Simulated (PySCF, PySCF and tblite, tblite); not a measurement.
# C₆H₉FO: telling isomers apart by computed NMR

Can the signals of one isomer of C₆H₉FO be assigned among several candidates?

Programs: PySCF 2.14.0 with density-fitted response routines of our own, and tblite 0.8.0. All values are computed, except where a source is named. Atoms count from 0 throughout.

## (1) The starting structure

17 atoms, charge 0, multiplicity 1; geometry from: MMFF94s geometry. This is the first candidate.

Bonds of the start (Å): C1–C2 1.47, C1–H8 1.09, C1–H9 1.11, C2–C3 1.52, C2–C6 1.49, C2–O7 1.44, C3–C4 1.54, C3–H10 1.09, C3–H11 1.08, C4–C5 1.54, C4–H12 1.10, C4–H13 1.10, C5–C6 1.50, C5–H14 1.09, C5–H15 1.08, C6–H16 1.08, C6–O7 1.44, F0–C1 1.36.

## (2) GFN2-xTB relaxation, isomer A, conformer 1

What the job is given:

```
{"job": {"xc": "GFN2-xTB", "basis": "xTB", "kind": "relax"}, "charge": 0, "multiplicity": 1}
F      2.508300     0.337700    -0.934700
C      2.124600     0.329300     0.366600
C      0.671800     0.123900     0.454000
C     -0.275500     1.144200    -0.147200
C     -1.638100     0.423900    -0.176200
C     -1.307900    -1.069300    -0.313000
C      0.032500    -1.214600     0.348300
O      0.193800    -0.558300     1.623300
H      2.427600     1.276200     0.823500
H      2.679900    -0.479900     0.874900
H     -0.325800     2.051300     0.455700
H      0.039400     1.394100    -1.152700
H     -2.173600     0.601400     0.770500
H     -2.270400     0.785300    -0.998600
H     -2.070600    -1.684900     0.162000
H     -1.224500    -1.348200    -1.353900
H      0.601300    -2.100200     0.125700
```

On the command line:

```
> OMP_NUM_THREADS=1 python ens_run.py task.json out
```

This one command runs the whole study; its stages follow in the order run.

The program printed:

```text
step      E/eV     max force
  0    -713.56254    1.908
  1    -713.63911    0.877
  2    -713.65464    0.342
  3    -713.66502    0.262
  4    -713.67228    0.256
  5    -713.67545    0.137
  6    -713.67726    0.132
  7    -713.67839    0.100
  8    -713.67934    0.076
  9    -713.68004    0.059
 10    -713.68051    0.046
 11    -713.68085    0.047
 12    -713.68116    0.041
 13    -713.68146    0.036
 14    -713.68146    0.036
 15    -713.68160    0.029
 16    -713.68178    0.022
 17    -713.68184    0.024
 18    -713.68203    0.024
 19    -713.68212    0.024
 20    -713.68220    0.020
 21    -713.68227    0.022
 22    -713.68235    0.020
 23    -713.68241    0.017
 24    -713.68246    0.018
 25    -713.68251    0.018
 26    -713.68255    0.017
 27    -713.68259    0.017
 28    -713.68262    0.016
 29    -713.68263    0.010
 30    -713.68265    0.010
 31    -713.68267    0.011
 32    -713.68270    0.014
 33    -713.68273    0.018
 34    -713.68277    0.019
 35    -713.68282    0.019
 36    -713.68287    0.018
 37    -713.68292    0.017
 38    -713.68295    0.015
 39    -713.68298    0.012
 40    -713.68300    0.011
 41    -713.68301    0.008
 42    -713.68302    0.006
 43    -713.68303    0.007
 44    -713.68303    0.006
 45    -713.68304    0.006
 46    -713.68304    0.004
```

Relaxing gained 0.120 eV and moved the atoms by 0.04 Å on average (rms).

**GFN2-xTB relaxation, isomer A, conformer 2**

What the job is given:

```
{"job": {"xc": "GFN2-xTB", "basis": "xTB", "kind": "relax"}, "charge": 0, "multiplicity": 1}
F      2.743300     0.579600    -1.025100
C      2.109200    -0.396100    -0.326300
C      0.774300     0.064800     0.087200
C     -0.141300     0.736500    -0.918700
C     -1.526200     0.725100    -0.234600
C     -1.520700    -0.493600     0.689200
C     -0.075800    -0.673700     1.059200
O      0.638800     0.512100     1.451500
H      2.748800    -0.648600     0.545300
H      2.040400    -1.282300    -0.957500
H      0.180100     1.744100    -1.153800
H     -0.175400     0.139800    -1.833900
H     -1.646100     1.641500     0.365000
H     -2.339200     0.696300    -0.969700
H     -2.152600    -0.324900     1.571000
H     -1.875800    -1.379100     0.170400
H      0.211100    -1.629500     1.470800
```

The program printed:

```text
step      E/eV     max force
  0    -713.49953    2.028
  1    -713.57797    0.980
  2    -713.59348    0.342
  3    -713.60439    0.272
  4    -713.61246    0.243
  5    -713.61560    0.152
  6    -713.61737    0.138
  7    -713.61846    0.098
  8    -713.61935    0.078
  9    -713.61998    0.061
 10    -713.62042    0.048
 11    -713.62072    0.048
 12    -713.62095    0.034
 13    -713.62095    0.034
 14    -713.62106    0.030
 15    -713.62122    0.025
 16    -713.62130    0.028
 17    -713.62148    0.027
 18    -713.62157    0.024
 19    -713.62166    0.022
 20    -713.62174    0.024
 21    -713.62183    0.023
 22    -713.62190    0.021
 23    -713.62195    0.018
 24    -713.62199    0.016
 25    -713.62203    0.018
 26    -713.62207    0.014
 27    -713.62209    0.011
 28    -713.62211    0.010
 29    -713.62212    0.011
 30    -713.62215    0.017
 31    -713.62218    0.019
 32    -713.62221    0.015
 33    -713.62224    0.015
 34    -713.62227    0.014
 35    -713.62230    0.011
 36    -713.62232    0.011
 37    -713.62234    0.008
 38    -713.62235    0.007
 39    -713.62235    0.007
 40    -713.62236    0.005
 41    -713.62236    0.005
 42    -713.62237    0.005
 43    -713.62237    0.005
 44    -713.62237    0.005
 45    -713.62238    0.006
 46    -713.62238    0.006
 47    -713.62239    0.006
 48    -713.62239    0.004
 49    -713.62239    0.004
```

The energy fell by 0.123 eV, and the atoms moved 0.04 Å (root mean square).

## (3) GFN2-xTB relaxation, isomer A, conformer 3

What the job is given:

```
{"job": {"xc": "GFN2-xTB", "basis": "xTB", "kind": "relax"}, "charge": 0, "multiplicity": 1}
F      2.070900    -1.531800    -0.397300
C      2.123100    -0.199800    -0.098200
C      0.757200     0.320600     0.019000
C     -0.176500     0.315900    -1.170700
C     -1.460400    -0.332600    -0.604000
C     -1.515200     0.070500     0.866700
C     -0.068900     0.188100     1.256100
O      0.573300     1.426500     0.926800
H      2.690700     0.297500    -0.881200
H      2.680200    -0.107400     0.853100
H     -0.372400     1.327100    -1.513000
H      0.213600    -0.276700    -2.000000
H     -2.358100    -0.023700    -1.152500
H     -1.371500    -1.423400    -0.686800
H     -2.022600     1.041600     0.996700
H     -2.040100    -0.680200     1.475400
H      0.269600    -0.400100     2.099700
```

The program printed:

```text
step      E/eV     max force
  0    -713.47358    2.246
  1    -713.55416    0.922
  2    -713.56869    0.418
  3    -713.57884    0.332
  4    -713.58748    0.273
  5    -713.59158    0.156
  6    -713.59417    0.123
  7    -713.59569    0.129
  8    -713.59692    0.093
  9    -713.59789    0.066
 10    -713.59868    0.055
 11    -713.59929    0.073
 12    -713.59982    0.058
 13    -713.60034    0.055
 14    -713.60079    0.043
 15    -713.60112    0.047
 16    -713.60135    0.038
 17    -713.60135    0.038
 18    -713.60146    0.031
 19    -713.60172    0.028
 20    -713.60179    0.026
 21    -713.60195    0.024
 22    -713.60203    0.025
 23    -713.60214    0.027
 24    -713.60224    0.026
 25    -713.60235    0.024
 26    -713.60245    0.029
 27    -713.60257    0.030
 28    -713.60274    0.032
 29    -713.60293    0.035
 30    -713.60312    0.036
 31    -713.60332    0.037
 32    -713.60355    0.038
 33    -713.60382    0.044
 34    -713.60408    0.037
 35    -713.60425    0.025
 36    -713.60435    0.026
 37    -713.60443    0.025
 38    -713.60453    0.028
 39    -713.60463    0.029
 40    -713.60474    0.028
 41    -713.60484    0.027
 42    -713.60494    0.022
 43    -713.60503    0.021
 44    -713.60508    0.016
 45    -713.60512    0.013
 46    -713.60515    0.012
 47    -713.60518    0.011
 48    -713.60519    0.012
 49    -713.60520    0.007
 50    -713.60521    0.006
 51    -713.60522    0.006
 52    -713.60522    0.006
 53    -713.60523    0.005
 54    -713.60523    0.004
 55    -713.60523    0.004
```

Gain 0.132 eV; displacement 0.08 Å root mean square.

## (4) Shieldings, isomer A, conformer 1: PBE0/pcSseg-1 in benzene

What the job is given:

```
{"job": {"xc": "PBE0", "basis": "pcSseg-1", "solvent": "benzene", "kind": "nmr", "pop": true}, "charge": 0, "multiplicity": 1}
F      2.571361     0.349163    -0.931503
C      2.146222     0.335990     0.376308
C      0.657677     0.107124     0.435543
C     -0.286066     1.143471    -0.148740
C     -1.645293     0.427933    -0.160222
C     -1.327606    -1.066914    -0.327313
C      0.028261    -1.214158     0.327852
O      0.165843    -0.563373     1.564885
H      2.415300     1.305878     0.807882
H      2.683340    -0.467672     0.888812
H     -0.309422     2.058982     0.441201
H      0.050540     1.380895    -1.159395
H     -2.137614     0.582872     0.799531
H     -2.296693     0.799145    -0.948531
H     -2.083207    -1.698890     0.136961
H     -1.235482    -1.340470    -1.379614
H      0.595841    -2.127945     0.204654
```

The program printed:

```text
coarse grid: 14272 points
cycle   1  E = -408.4418435283  dE =  1.297e+00  |g| = 6.846e-01  |ddm| = 3.703e+00
cycle   2  E = -408.3563809001  dE =  8.546e-02  |g| = 9.970e-01  |ddm| = 1.247e+00
cycle   3  E = -408.5262997548  dE = -1.699e-01  |g| = 9.437e-02  |ddm| = 8.183e-01
cycle   4  E = -408.5276953411  dE = -1.396e-03  |g| = 4.696e-02  |ddm| = 1.037e-01
cycle   5  E = -408.5281140533  dE = -4.187e-04  |g| = 8.719e-03  |ddm| = 4.220e-02
cycle   6  E = -408.5281247926  dE = -1.074e-05  |g| = 3.726e-03  |ddm| = 8.871e-03
cycle   7  E = -408.5281274189  dE = -2.626e-06  |g| = 4.646e-04  |ddm| = 2.960e-03
final grid: 138408 points
cycle   8  E = -408.5932181153  dE = -4.633e-05  |g| = 1.185e-02  |ddm| = 3.770e-02
cycle   9  E = -408.5931844867  dE =  3.363e-05  |g| = 1.807e-02  |ddm| = 2.264e-02
cycle  10  E = -408.5932463200  dE = -6.183e-05  |g| = 1.607e-03  |ddm| = 1.351e-02
cycle  11  E = -408.5932468368  dE = -5.168e-07  |g| = 2.662e-04  |ddm| = 1.459e-03
cycle  12  E = -408.5932468475  dE = -1.072e-08  |g| = 1.119e-04  |ddm| = 3.158e-04
cycle  13  E = -408.5932468493  dE = -1.844e-09  |g| = 2.598e-05  |ddm| = 9.953e-05
cycle  14  E = -408.5932468494  dE = -1.060e-10  |g| = 7.013e-06  |ddm| = 2.872e-05
converged SCF energy = -408.5932468494

GIAO shielding tensors (ppm)
atom      isotropic    diamagn.    paramagn.     s11        s22        s33       span
  0 F      435.800     473.636     -37.836    408.064    427.900    471.436     63.372
  1 C       98.264     236.086    -137.822     62.910     84.072    147.809     84.899
  2 C      125.020     254.461    -129.441     80.434    116.435    178.191     97.756
  3 C      157.005     245.563     -88.558    133.990    163.856    173.167     39.177
  4 C      164.719     246.847     -82.128    140.887    172.562    180.709     39.823
  5 C      156.009     247.879     -91.870    136.467    159.214    172.345     35.878
  6 C      127.813     252.603    -124.790     87.026    119.234    177.180     90.155
  7 O      301.250     399.964     -98.714    156.880    363.656    383.215    226.335
  8 H       26.437      27.072      -0.635     21.934     27.036     30.340      8.406
  9 H       27.117      27.609      -0.492     22.487     27.492     31.372      8.885
 10 H       29.914      29.786       0.129     25.488     27.538     36.717     11.229
 11 H       29.789      30.436      -0.647     24.698     28.710     35.959     11.261
 12 H       30.064      30.032       0.032     25.965     26.558     37.670     11.705
 13 H       30.136      28.922       1.214     24.998     27.543     37.868     12.870
 14 H       29.684      29.004       0.681     25.315     26.846     36.892     11.577
 15 H       30.116      30.135      -0.019     25.913     27.222     37.213     11.300
 16 H       28.573      32.163      -3.590     22.512     26.388     36.819     14.307
```

It took 51 s on 1 thread of Arm Neoverse N1, shared host; peak memory 0.92 GiB.

In short: HOMO -7.73 eV, LUMO 1.68 eV; dipole 0.87 D.

The fields below are evaluated on a grid from the run's orbitals.

Frontier orbitals at PBE0/pcSseg-1, with the share of their density that lies nearest to each atom:

```csv
orbital,energy (eV),lies on
HOMO,-7.73,"O7 50 %; C2, C6 about 9 % each; C3, C5 about 6 % each"
LUMO,1.68,4 H atoms about 12 % each; 4 H atoms about 7 % each
```

ELF in a plane through or near 9 of the atoms.

Ten even steps from ' ' (0.00) to '@' (1.00):
```
                                                        
                                                        
                                                        
                      ..****==                          
                    --%%@@@@@@==      ....              
            ....    ::%%@@@@@@**    --##%%##..          
        ==@@@@@@##    --%%%%##**++--%%@@@@@@##..        
      ..%%@@@@@@@@::  ..++  %%++%%**%%@@@@@@##::        
        **@@@@@@@@++====%%##++####--==%%%%**..          
        ..==##++..##%%--::**==..++##%%++::              
        ::++%%**::**%%==--%%++--++==--==::              
        **@@@@@@@@++==++@@##++%%##----**++::            
        ##@@@@@@@@..  ..++::--++%%++++####++..          
        --##@@%%==    ::##@@%%**--::==****==..          
                      ==%%@@@@**..    ....              
                      ::##%%%%==                        
                        ......                          
                                                        
                                                        
                                                        
```
The map spans 10.6 Å across and 9.6 Å up, centred on the molecule. Atoms in the plane (x, y in Å): C1 (-2.2, 0.0), C2 (-0.7, 0.0), C3 (0.1, -1.2), C4 (1.6, -0.7), C6 (0.1, 1.2), H8 (-2.7, -0.8), H9 (-2.7, 0.9), H14 (2.3, 1.4), H16 (-0.3, 2.2).

On the surface of density 0.002 e/bohr³ the electrostatic potential runs from -1.43 V near O7 to 0.91 V near H16.

## (5) Shieldings, isomer A, conformer 2: PBE0/pcSseg-1 in benzene

What the job is given:

```
{"job": {"xc": "PBE0", "basis": "pcSseg-1", "solvent": "benzene", "kind": "nmr", "pop": false}, "charge": 0, "multiplicity": 1}
F      2.768827     0.567814    -1.045724
C      2.122742    -0.408678    -0.328871
C      0.752378     0.055734     0.096701
C     -0.152280     0.735638    -0.916258
C     -1.525863     0.738229    -0.228122
C     -1.539446    -0.499763     0.682875
C     -0.082694    -0.676506     1.054636
O      0.584806     0.501759     1.417124
H      2.743759    -0.634417     0.543293
H      2.050666    -1.281194    -0.989081
H      0.190114     1.740628    -1.156960
H     -0.160961     0.139485    -1.830651
H     -1.614143     1.632969     0.387049
H     -2.342668     0.728798    -0.946747
H     -2.174920    -0.356583     1.555353
H     -1.873443    -1.389417     0.146149
H      0.246128    -1.582467     1.549323
```

The program printed:

```text
coarse grid: 14272 points
cycle   1  E = -408.4353804947  dE =  1.307e+00  |g| = 7.036e-01  |ddm| = 3.700e+00
cycle   2  E = -408.3327946354  dE =  1.026e-01  |g| = 1.059e+00  |ddm| = 1.366e+00
cycle   3  E = -408.5249846036  dE = -1.922e-01  |g| = 9.540e-02  |ddm| = 9.109e-01
cycle   4  E = -408.5264406975  dE = -1.456e-03  |g| = 4.663e-02  |ddm| = 1.018e-01
cycle   5  E = -408.5268713728  dE = -4.307e-04  |g| = 8.484e-03  |ddm| = 4.278e-02
cycle   6  E = -408.5268820244  dE = -1.065e-05  |g| = 3.519e-03  |ddm| = 8.973e-03
cycle   7  E = -408.5268842935  dE = -2.269e-06  |g| = 4.320e-04  |ddm| = 2.725e-03
final grid: 138408 points
cycle   8  E = -408.5926898134  dE = -4.361e-05  |g| = 1.214e-02  |ddm| = 3.499e-02
cycle   9  E = -408.5926534097  dE =  3.640e-05  |g| = 1.871e-02  |ddm| = 2.293e-02
cycle  10  E = -408.5927191018  dE = -6.569e-05  |g| = 1.593e-03  |ddm| = 1.397e-02
cycle  11  E = -408.5927196187  dE = -5.169e-07  |g| = 2.489e-04  |ddm| = 1.478e-03
cycle  12  E = -408.5927196286  dE = -9.882e-09  |g| = 1.066e-04  |ddm| = 3.140e-04
cycle  13  E = -408.5927196304  dE = -1.816e-09  |g| = 2.344e-05  |ddm| = 1.015e-04
cycle  14  E = -408.5927196305  dE = -8.367e-11  |g| = 6.433e-06  |ddm| = 2.467e-05
converged SCF energy = -408.5927196305

GIAO shielding tensors (ppm)
atom      isotropic    diamagn.    paramagn.     s11        s22        s33       span
  0 F      430.854     471.187     -40.334    400.453    421.902    470.207     69.754
  1 C       96.610     238.198    -141.588     62.099     86.041    141.690     79.591
  2 C      122.971     253.627    -130.656     82.780    105.384    180.748     97.968
  3 C      157.177     244.604     -87.427    138.409    161.125    171.998     33.589
  4 C      164.405     246.999     -82.594    140.778    172.509    179.929     39.152
  5 C      156.432     248.283     -91.850    136.803    159.898    172.596     35.793
  6 C      130.838     252.541    -121.703     88.021    125.592    178.900     90.880
  7 O      287.980     400.469    -112.488    137.027    350.403    376.510    239.483
  8 H       26.826      27.726      -0.901     21.454     28.081     30.942      9.489
  9 H       26.426      27.907      -1.481     20.820     28.128     30.328      9.508
 10 H       29.417      29.427      -0.010     24.531     27.977     35.744     11.214
 11 H       30.064      30.294      -0.231     24.819     28.463     36.910     12.092
 12 H       30.094      30.042       0.052     25.939     26.613     37.730     11.791
 13 H       30.135      28.920       1.215     24.934     27.583     37.888     12.954
 14 H       29.709      29.061       0.648     25.382     26.866     36.878     11.496
 15 H       30.277      30.213       0.064     25.928     27.321     37.582     11.654
 16 H       28.844      32.148      -3.303     22.447     26.925     37.161     14.713
```

Run time: 40 s. Hardware: 1 thread of Arm Neoverse N1, shared host; peak memory 1 GiB.

This run: HOMO -7.72 eV, LUMO 1.52 eV; dipole 3.20 D.

## (6) Shieldings, isomer A, conformer 3: PBE0/pcSseg-1 in benzene

What the job is given:

```
{"job": {"xc": "PBE0", "basis": "pcSseg-1", "solvent": "benzene", "kind": "nmr", "pop": false}, "charge": 0, "multiplicity": 1}
F      2.178711    -1.525661    -0.425792
C      2.162045    -0.192600    -0.091117
C      0.741146     0.294377     0.038414
C     -0.184801     0.268172    -1.170990
C     -1.505716    -0.300803    -0.625059
C     -1.531945     0.045941     0.874332
C     -0.067649     0.159665     1.255417
O      0.532481     1.379740     0.901644
H      2.691221     0.342786    -0.886724
H      2.696962    -0.083955     0.857243
H     -0.316860     1.283213    -1.548329
H      0.228361    -0.354229    -1.962695
H     -2.370813     0.096292    -1.153111
H     -1.501766    -1.385444    -0.741709
H     -2.023211     1.004631     1.045342
H     -2.037587    -0.717855     1.461550
H      0.302425    -0.302241     2.161675
```

The program printed:

```text
coarse grid: 14272 points
cycle   1  E = -408.4358856530  dE =  1.284e+00  |g| = 6.853e-01  |ddm| = 3.686e+00
cycle   2  E = -408.3502123788  dE =  8.567e-02  |g| = 9.981e-01  |ddm| = 1.148e+00
cycle   3  E = -408.5203027084  dE = -1.701e-01  |g| = 9.527e-02  |ddm| = 7.284e-01
cycle   4  E = -408.5217404433  dE = -1.438e-03  |g| = 4.710e-02  |ddm| = 1.020e-01
cycle   5  E = -408.5221650249  dE = -4.246e-04  |g| = 8.782e-03  |ddm| = 3.949e-02
cycle   6  E = -408.5221761368  dE = -1.111e-05  |g| = 3.719e-03  |ddm| = 9.115e-03
cycle   7  E = -408.5221787244  dE = -2.588e-06  |g| = 4.897e-04  |ddm| = 2.912e-03
final grid: 138408 points
cycle   8  E = -408.5876496290  dE = -4.892e-05  |g| = 1.169e-02  |ddm| = 4.062e-02
cycle   9  E = -408.5876157378  dE =  3.389e-05  |g| = 1.803e-02  |ddm| = 2.104e-02
cycle  10  E = -408.5876769913  dE = -6.125e-05  |g| = 1.563e-03  |ddm| = 1.230e-02
cycle  11  E = -408.5876774773  dE = -4.860e-07  |g| = 2.884e-04  |ddm| = 1.336e-03
cycle  12  E = -408.5876774898  dE = -1.252e-08  |g| = 1.159e-04  |ddm| = 3.291e-04
cycle  13  E = -408.5876774917  dE = -1.901e-09  |g| = 2.765e-05  |ddm| = 9.505e-05
cycle  14  E = -408.5876774918  dE = -1.239e-10  |g| = 6.785e-06  |ddm| = 3.009e-05
converged SCF energy = -408.5876774918

GIAO shielding tensors (ppm)
atom      isotropic    diamagn.    paramagn.     s11        s22        s33       span
  0 F      434.008     474.034     -40.026    407.836    425.742    468.444     60.608
  1 C       97.761     236.322    -138.561     63.393     84.331    145.560     82.167
  2 C      118.499     254.552    -136.053     77.650    102.852    174.995     97.345
  3 C      154.885     244.607     -89.722    134.161    153.573    176.921     42.760
  4 C      151.673     246.615     -94.942    108.994    168.229    177.796     68.803
  5 C      154.288     246.372     -92.084    136.526    149.363    176.974     40.449
  6 C      121.757     252.961    -131.204     82.532    107.210    175.529     92.997
  7 O      244.177     400.220    -156.043     63.614    309.616    359.301    295.687
  8 H       26.492      27.182      -0.691     21.949     27.106     30.421      8.472
  9 H       27.307      27.601      -0.294     22.713     27.738     31.468      8.755
 10 H       29.945      29.549       0.396     25.776     27.706     36.353     10.577
 11 H       29.661      30.446      -0.785     25.482     28.070     35.432      9.950
 12 H       29.794      28.959       0.835     24.342     27.175     37.866     13.524
 13 H       29.336      30.133      -0.797     24.595     28.259     35.156     10.561
 14 H       29.944      29.009       0.935     25.691     27.664     36.476     10.784
 15 H       29.810      29.466       0.344     25.504     27.265     36.660     11.156
 16 H       28.412      32.110      -3.698     22.478     26.538     36.220     13.742
```

Wall time 42 s (1 thread of Arm Neoverse N1, shared host); peak memory 0.88 GiB.

In short: HOMO -7.71 eV, LUMO 1.64 eV; dipole 0.87 D.

(Continued in part 2 of 4.)
